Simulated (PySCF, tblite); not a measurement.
**C₅H₁₃BFP: geometry, infrared bands and NMR shifts**

Aim: predict the infrared bands and NMR shifts of C₅H₁₃BFP (`CC/C=C/[C@@H](F)[BH2-][PH3+]`).

Computed with tblite 0.8.0 and PySCF 2.14.0, with density-fitted response routines of our own, on a single molecule in the gas phase. Atoms are numbered from 0 throughout.

## 1. Starting geometry

21 atoms, charge 0, multiplicity 1; geometry from: force field or distance geometry start.

Bonds of the start (Å): C0–C1 1.52, C1–C2 1.50, C2–C3 1.36, C3–C4 1.51, C4–F5 1.39, C4–B6 1.62, B6–P7 1.89, C0–H8 1.11, C0–H9 1.11, C0–H10 1.12, C1–H11 1.11, C1–H12 1.12, C2–H13 1.08, C3–H14 1.09, C4–H15 1.11, B6–H16 1.19, B6–H17 1.20, P7–H18 1.40, P7–H19 1.41, P7–H20 1.41.

## 2. Geometry optimisation with GFN2-xTB

The job: settings as JSON, then the geometry in Å.

```
{"job": {"kind": "relax", "xc": "GFN2-xTB", "basis": "xTB"}, "charge": 0, "multiplicity": 1}
C      2.337900     1.232700    -0.812200
C      2.216600     0.973500     0.677900
C      1.024700     0.126300     1.009000
C     -0.229900     0.629200     0.893100
C     -1.441300    -0.217800     1.222100
F     -2.561600     0.597600     1.285800
B     -1.688700    -1.356000     0.099300
P     -1.976100    -0.597100    -1.611500
H      3.256400     1.814900    -1.018100
H      2.376200     0.275200    -1.365600
H      1.451700     1.818300    -1.169300
H      2.165900     1.928800     1.242200
H      3.128900     0.430800     1.030800
H      1.171600    -0.892800     1.339900
H     -0.378800     1.664300     0.602200
H     -1.307400    -0.701000     2.216800
H     -0.748700    -2.087200     0.055300
H     -2.647700    -2.005700     0.408200
H     -0.793900     0.003100    -2.064100
H     -2.995300     0.368800    -1.533800
H     -2.369300    -1.609900    -2.508400
```

Launch:

```bash
OMP_NUM_THREADS=1 python probes_run.py task.json out
```

This one command runs all jobs of the session in turn.

**Question.** This job is followed by: GFN2-xTB harmonic vibrations, gas phase; GIAO PBE0/pcSseg-1 NMR shielding, non-relativistic, gas phase. What will the session give for the following? strongest single infrared mode (GFN2-xTB); zero-point energy (GFN2-xTB); 13C shifts against TMS (PBE0/pcSseg-1); 1H shifts against TMS (PBE0/pcSseg-1, means over atoms taken as alike); 19F shifts against CFCl3 (PBE0/pcSseg-1); 11B shifts against BF3·OEt2 (PBE0/pcSseg-1); 31P shifts against H3PO4 (PBE0/pcSseg-1).

The runs gave:

| quantity | value |
| --- | --- |
| strongest single infrared mode (GFN2-xTB) | 980 cm⁻¹, 297 km/mol |
| zero-point energy (GFN2-xTB) | 104.0 kcal/mol |
| 13C shifts against TMS (PBE0/pcSseg-1) | 143.2, 134.8, 98.9, 32.5, 17.3 ppm |
| 1H shifts against TMS (PBE0/pcSseg-1, means over atoms taken as alike) | 6.17, 5.57, 5.29, 3.67, 2.35, 2.29, 1.94, 1.57, 1.02 ppm |
| 19F shifts against CFCl3 (PBE0/pcSseg-1) | -189.0 ppm |
| 11B shifts against BF3·OEt2 (PBE0/pcSseg-1) | -37.0 ppm |
| 31P shifts against H3PO4 (PBE0/pcSseg-1) | -172.0 ppm |

In words: The optimisation took 231 steps and gained 0.651 eV; among the close pairs (by a distance rule), C4–F5 changed most, from 1.387 to 1.438 Å. All 57 modes are real, so the xTB geometry is a minimum. The strongest single mode, at 980 cm⁻¹, is spread over several atoms, H17, H16, B6 among them. Unscaled tight-binding wavenumbers are off by several per cent, some by more. Its intensities can rank the bands wrongly.

Wall times with 21 atoms in the input: PBE0/pcSseg-1 NMR shielding in PySCF, 76 s, on one thread of Arm Neoverse N1. The hosts were shared with other jobs, which can slow a run.
